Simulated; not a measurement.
# Al4P4CO: the cost of one run

Computed with an electronic-structure code (DFT PBE+D3(BJ), scalar-relativistic, plane waves, PAW, unless a step's input says otherwise).

3 further runs of the same task are left out: 1 that didn't finish, 2 set aside as unsound or not needed.

## 1. The system as given

Symmetry: Cm, No. 8, monoclinic system. Conventional cell: a = 13.603 Å, b = 7.854 Å, c = 18.002 Å, α = 90.00°, β = 90.00°, γ = 90.00°. Al (site symmetry m) has 3 P at 2.27 Å as nearest neighbours. Al (site symmetry 1) has 3 P at 2.27 Å and 1 C at 2.49 Å and 1 O at 2.61 Å as nearest neighbours. Al (site symmetry m) has 1 O at 1.69 Å and 3 P at 2.27 Å as nearest neighbours. Around P (site symmetry m) lie 3 Al at 2.27 Å. P (site symmetry 1) is surrounded by 1 O at 2.04 Å and 3 Al at 2.27 Å. C (site symmetry m) is surrounded by 1 O at 1.16 Å. O (site symmetry m) has 1 C at 1.16 Å as nearest neighbours.

Coordinates:

```cif
data_structure
_symmetry_space_group_name_H-M 'Cm'
_symmetry_Int_Tables_number 8
_cell_length_a 13.6030
_cell_length_b 7.8537
_cell_length_c 18.0018
_cell_angle_alpha 90.000
_cell_angle_beta 90.000
_cell_angle_gamma 90.000
_cell_volume 1923.21
loop_
_atom_site_label
_atom_site_type_symbol
_atom_site_symmetry_multiplicity
_atom_site_Wyckoff_symbol
_atom_site_fract_x
_atom_site_fract_y
_atom_site_fract_z
_atom_site_occupancy
Al1 Al 2 a 0.16667 0.00000 0.22220 1
Al2 Al 4 b 0.91667 0.25000 0.22220 1
Al3 Al 2 a 0.16667 0.50000 0.22220 1
P1 P 2 a 0.33333 0.00000 0.22230 1
P2 P 4 b 0.08333 0.25000 0.22230 1
P3 P 2 a 0.33333 0.50000 0.22230 1
C1 C 2 a 0.50000 0.00000 0.16443 1
O1 O 2 a 0.04264 0.50000 0.22023 1
```

This is the geometry of the first run shown, built on a cell relaxed beforehand with the same method.

## 2. Plan of the line

Atoms count from 1 in the order of the input.

CO stands on one site of a rigid substrate while its tilt and height are varied at a fixed bond length.

The axes are (1) tilt of the C9-O10 axis from the surface normal: 7 values from 0 to 90 °; (2) height of C9 above the plane of Al1: 6 values from −1.26 to 0.29 Å.

Nothing else is relaxed. Points are written as (first, second).

## 3. Grid point (30°, −1.04 Å)

A dipole layer in the vacuum cancels the field that periodic copies would set up if the slab's two faces differ.

input.yaml reads:

```yaml
crystal:
  lattice:
    - [7.8537136616, -1.0e-10, 0.0]
    - [-3.9268568308, 6.801515545, 0.0]
    - [0.0, 0.0, 18.0017745678]
  atoms:
    - { symbol: Al, position: [0.1666666667, 0.3333333333, 0.2222003161] }
    - { symbol: Al, position: [0.1666666667, 0.8333333333, 0.2222003161] }
    - { symbol: Al, position: [0.6666666667, 0.3333333333, 0.2222003161] }
    - { symbol: Al, position: [0.6666666667, 0.8333333333, 0.2222003161] }
    - { symbol: P, position: [0.3333333333, 0.1666666667, 0.2222988935] }
    - { symbol: P, position: [0.3333333333, 0.6666666667, 0.2222988935] }
    - { symbol: P, position: [0.8333333333, 0.1666666667, 0.2222988935] }
    - { symbol: P, position: [0.8333333333, 0.6666666667, 0.2222988935] }
    - { symbol: C, position: [0.5, 0.0, 0.1644282339] }
    - { symbol: O, position: [0.542637556, -0.042637556, 0.2202332583] }
basis:
  ecutwfc: 420
kpoints:
  mp_grid: { grid: [6, 6, 1] }
hamiltonian:
  xc: pbe
  dispersion: d3bj
scf:
  occupations: { method: gaussian, width: 0.05 }
output:
  forces: true
  eigenvalues: true
  write_density: true
  write_potential: true
  elf: true
  volumetric_format: npy
efield:
  axis: 3
  dipole_correction: true
  ramp_width: 0.04
```

On the command line:

```sh
$ dft run input.yaml --threads 1 --pin off --max-ram 3072MiB --backend cpu --events-out ev --progress --plain --runs-dir out
```

Q: Estimate wall time and peak memory on 1 thread of Arm Neoverse V1, shared host.

About 55 s, with a peak of 0.91 GiB.
